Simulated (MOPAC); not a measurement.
# InNH3Cl (SMILES [NH2][InH][Cl]): PM3

Aim: the adiabatic ionisation energy of InNH3Cl at PM3, from 2 runs. 

Program for the calculation: MOPAC 23.2.5.

## (1) Starting point

InNH3Cl: 6 atoms, total charge 0, spin state singlet. SMILES: `[NH2][InH][Cl]`. All atoms were displaced at random from a relaxed shape. The run starts from this shape.

Bond lengths: N1–In2 1.997 Å, In2–Cl3 2.321 Å, N1–H4 1.011 Å, N1–H5 1.005 Å, In2–H6 1.721 Å. Angles: N1–In2–Cl3 109.6°, N1–In2–H6 131.2°, Cl3–In2–H6 119.0°, In2–N1–H4 121.8°, In2–N1–H5 118.2°, H4–N1–H5 111.3°.

## (2) A geometry optimisation at PM3

Contents of clh3inn.mop:

```
EF GRADIENTS GNORM=0.02 MULLIK DISP CYCLES=300 PM3 THREADS=1 AUX(PRECISION=6)
ClH3InN, PM3
[NH2][InH][Cl]
N     -1.026361     0.180098    -0.503607
In     0.786223     0.133366     0.332144
Cl     0.992392    -1.774017     1.638575
H     -1.230481     0.766880    -1.300586
H     -1.559048    -0.671700    -0.531851
H      2.071634     1.278364     0.317583
```

Command:

```bash
mopac clh3inn.mop
```

clh3inn.out:

```text
MOPAC v23.2.5
PM3 CALCULATION RESULTS
[...]
 *  GNORM      - EXIT WHEN GRADIENT NORM DROPS BELOW 0.020
[...]
           Empirical Formula: H3 N In Cl  =     6 atoms
      MOLECULAR POINT GROUP   :   C1
[...]
 CYCLE:     1 TIME:   0.008 TIME LEFT:  2.00D  GRAD.:    51.652 HEAT: -9.051226
[...]
 CYCLE:    40 TIME:   0.000 TIME LEFT:  2.00D  GRAD.:     0.017 HEAT: -11.18071
[...]
     SCF FIELD WAS ACHIEVED
[...]
                              SUM =        -11.18071 KCAL/MOL = FINAL HEAT OF FORMATION
          TOTAL ENERGY            =       -579.93903 EV
          ELECTRONIC ENERGY       =      -1179.80449 EV
          CORE-CORE REPULSION     =        599.86546 EV
          COSMO AREA              =        109.72 SQUARE ANGSTROMS
          COSMO VOLUME            =         93.93 CUBIC ANGSTROMS
          GRADIENT NORM           =          0.01726          =       0.00704 PER ATOM
          IONIZATION POTENTIAL    =          9.939972 EV
          HOMO LUMO ENERGIES (EV) =         -9.940 -2.348
          NO. OF FILLED LEVELS    =          9
          MOLECULAR WEIGHT        =        167.3034         POINT GROUP:  Cs
[...]
                             CARTESIAN COORDINATES
   1    N       -0.990013838     0.143873756    -0.586522736
   2   In        0.796856308     0.128037799     0.352468930
   3   Cl        0.997884446    -1.782956870     1.647594408
   4    H       -1.296246798     0.863886656    -1.195901051
   5    H       -1.667584299    -0.573467850    -0.492362404
   6    H        1.964371315     1.328054771     0.212079820
           Empirical Formula: H3 N In Cl  =     6 atoms
      MOLECULAR POINT GROUP   :   Cs
[...]
              NET ATOMIC CHARGES AND DIPOLE CONTRIBUTIONS
  ATOM NO.   TYPE          CHARGE      No. of ELECS.   s-Pop       p-Pop
    1          N           0.063064        4.9369     1.30305     3.63388
    2         In          -0.171807        3.1718     1.12386     2.04795
    3         Cl          -0.032454        7.0325     1.96819     5.06427
    4          H           0.041862        0.9581     0.95814
    5          H           0.043450        0.9565     0.95655
    6          H           0.055886        0.9441     0.94411
 DIPOLE           X         Y         Z       TOTAL
 POINT-CHG.    -1.194     0.626    -1.012     1.686
 HYBRID        -1.066     0.121    -0.631     1.245
 SUM           -2.260     0.748    -1.643     2.893
[...]
 * JOB ENDED NORMALLY *
[...]
```

Run time: 0.16 s. Hardware: 1 thread of AMD EPYC 7R43 (Zen 3), shared host.

Steps, from the record of the run:

```
step  energy from the first frame kept (eV)  largest force (eV/Å)
   0                                 0.0000                1.3841
   2                                -0.0317                1.2051
   4                                -0.0571                0.3439
   6                                -0.0829                0.2067
   8                                -0.0901                0.0552
  10                                -0.0909                0.0427
  12                                -0.0913                0.0527
  14                                -0.0916                0.0197
  16                                -0.0918                0.0229
  18                                -0.0920                0.0155
  20                                -0.0923                0.0111
  22                                -0.0923                0.0062
  24                                -0.0923                0.0112
  26                                -0.0923                0.0039
  28                                -0.0923                0.0020
  30                                -0.0923                0.0016
  32                                -0.0923                0.0012
  34                                -0.0923                0.0011
  36                                -0.0923                0.0012
  38                                -0.0923                0.0006
  39                                -0.0923                0.0003
```

After the run. Bond lengths: N1–In2 2.019 Å, In2–Cl3 2.317 Å, N1–H4 0.992 Å, N1–H5 0.991 Å, In2–H6 1.680 Å. Angles: N1–In2–Cl3 110.1°, N1–In2–H6 124.8°, Cl3–In2–H6 125.1°, In2–N1–H4 124.4°, In2–N1–H5 123.7°, H4–N1–H5 111.9°.

## (3) The doublet cation: a geometry optimisation at PM3

Contents of mol.mop:

```
PM3 CYCLES=300 CHARGE=1 DISP DOUBLET GNORM=0.05 UHF THREADS=1 AUX(PRECISION=6)
ClH3InN, PM3

N     -0.990014 1     0.143874 1    -0.586523 1
In     0.796856 1     0.128038 1     0.352469 1
Cl     0.997884 1    -1.782957 1     1.647594 1
H     -1.296247 1     0.863887 1    -1.195901 1
H     -1.667584 1    -0.573468 1    -0.492362 1
H      1.964371 1     1.328055 1     0.212080 1
```

Command:

```bash
mopac mol.mop
```

mol.out:

```text
MOPAC v23.2.5
PM3 CALCULATION RESULTS
[...]
 *  GNORM      - EXIT WHEN GRADIENT NORM DROPS BELOW 0.050
[...]
           Empirical Formula: H3 N In Cl  =     6 atoms
      MOLECULAR POINT GROUP   :   Cs
[...]
 CYCLE:     1 TIME:   0.008 TIME LEFT:  2.00D  GRAD.:    93.904 HEAT:  198.0509
[...]
 CYCLE:    67 TIME:   0.000 TIME LEFT:  2.00D  GRAD.:     0.031 HEAT:  190.6564
[...]
     SCF FIELD WAS ACHIEVED
[...]
                              SUM =        190.65637 KCAL/MOL = FINAL HEAT OF FORMATION
          TOTAL ENERGY            =       -571.18655 EV
          ELECTRONIC ENERGY       =      -1164.03611 EV
          CORE-CORE REPULSION     =        592.84956 EV
          COSMO AREA              =        111.13 SQUARE ANGSTROMS
          COSMO VOLUME            =         94.63 CUBIC ANGSTROMS
          GRADIENT NORM           =          0.03146          =       0.01284 PER ATOM
          IONIZATION POTENTIAL    =         15.426490 EV
          ALPHA SOMO LUMO (EV)    =        -15.457 -7.342
          BETA  SOMO LUMO (EV)    =        -15.426 -7.440
          NO. OF ALPHA ELECTRONS  =          9
          NO. OF BETA  ELECTRONS  =          8
          MOLECULAR WEIGHT        =        167.3034         POINT GROUP:  Cs
[...]
                             CARTESIAN COORDINATES
   1    N       -1.072192753     0.168450345    -0.623420963
   2   In        0.871615550     0.062730099     0.353327157
   3   Cl        0.950224865    -1.701661060     1.739095232
   4    H       -1.836353164     0.681213036    -0.262842860
   5    H       -1.266510524    -0.251584775    -1.496712183
   6    H        1.894480455     1.312126660    -0.130918162
           Empirical Formula: H3 N In Cl  =     6 atoms
      MOLECULAR POINT GROUP   :   Cs
[...]
              NET ATOMIC CHARGES AND DIPOLE CONTRIBUTIONS
  ATOM NO.   TYPE          CHARGE      No. of ELECS.   s-Pop       p-Pop
    1          N           0.374076        4.6259     1.34698     3.27895
    2         In           0.110018        2.8900     1.22856     1.66142
    3         Cl           0.277884        6.7221     1.96875     4.75336
    4          H           0.077062        0.9229     0.92294
    5          H           0.077080        0.9229     0.92292
    6          H           0.083880        0.9161     0.91612
 DIPOLE           X         Y         Z       TOTAL
 POINT-CHG.    -3.957     0.159    -1.946     4.413
 HYBRID        -1.338     0.410    -0.930     1.680
 SUM           -5.295     0.569    -2.876     6.052
[...]
                    (S**2)  =    0.758368
[...]
 * JOB ENDED NORMALLY *
[...]
```

It took 0.24 s on 1 thread of AMD EPYC 7R43 (Zen 3), shared host.

The path in brief:

```csv
step,energy from the first frame kept (eV),largest force (eV/Å)
0,0.0000,3.1721
3,-0.1585,1.8323
6,-0.2454,0.2103
9,-0.2521,0.1286
12,-0.2564,0.0606
15,-0.2572,0.0088
18,-0.2573,0.0089
21,-0.2574,0.0159
24,-0.2573,0.1273
27,-0.2578,0.0231
30,-0.2589,0.0503
33,-0.2622,0.1025
36,-0.2696,0.2027
39,-0.2783,0.3493
42,-0.2840,0.2341
45,-0.2958,0.4587
48,-0.3118,0.1917
51,-0.3156,0.1357
54,-0.3198,0.0575
57,-0.3205,0.0220
60,-0.3206,0.0211
63,-0.3206,0.0230
66,-0.3207,0.0008
```

After the run. Bond lengths: N1–In2 2.178 Å, In2–Cl3 2.245 Å, N1–H4 0.988 Å, N1–H5 0.988 Å, In2–H6 1.686 Å. Angles: N1–In2–Cl3 110.3°, N1–In2–H6 112.1°, Cl3–In2–H6 137.6°, In2–N1–H4 123.5°, In2–N1–H5 123.4°, H4–N1–H5 113.0°.

## (4) Outcome

Level: PM3.

| quantity | value |
| --- | --- |
| run 1, PM3: total energy at the end | -21.31237 Eh |
| run 1, PM3: dipole moment | 2.89 D |
| run 1, PM3: HOMO energy | -9.94 eV |
| run 1, PM3: LUMO energy | -2.35 eV |
| run 1, PM3: HOMO–LUMO gap | 7.59 eV |
| run 1, PM3: heat of formation | -11.2 kcal/mol |
| doublet cation: total energy at the end | -20.99072 Eh |
| doublet cation: HOMO energy (over α and β) | -15.43 eV |
| doublet cation: LUMO energy (over α and β) | -7.44 eV |
| doublet cation: heat of formation | 190.7 kcal/mol |
| doublet cation: ⟨S²⟩ | 0.758 |
| adiabatic ionisation energy (to the doublet cation, no zero-point term) | 8.752 eV |

What this shows: The adiabatic ionisation energy (to the doublet cation, no zero-point term) is 8.75 eV (844 kJ/mol). The optimisation (run 1, PM3) took 39 steps and changed the energy by -0.092 eV. The optimisation (doublet cation) took 66 steps and changed the energy by -0.321 eV.
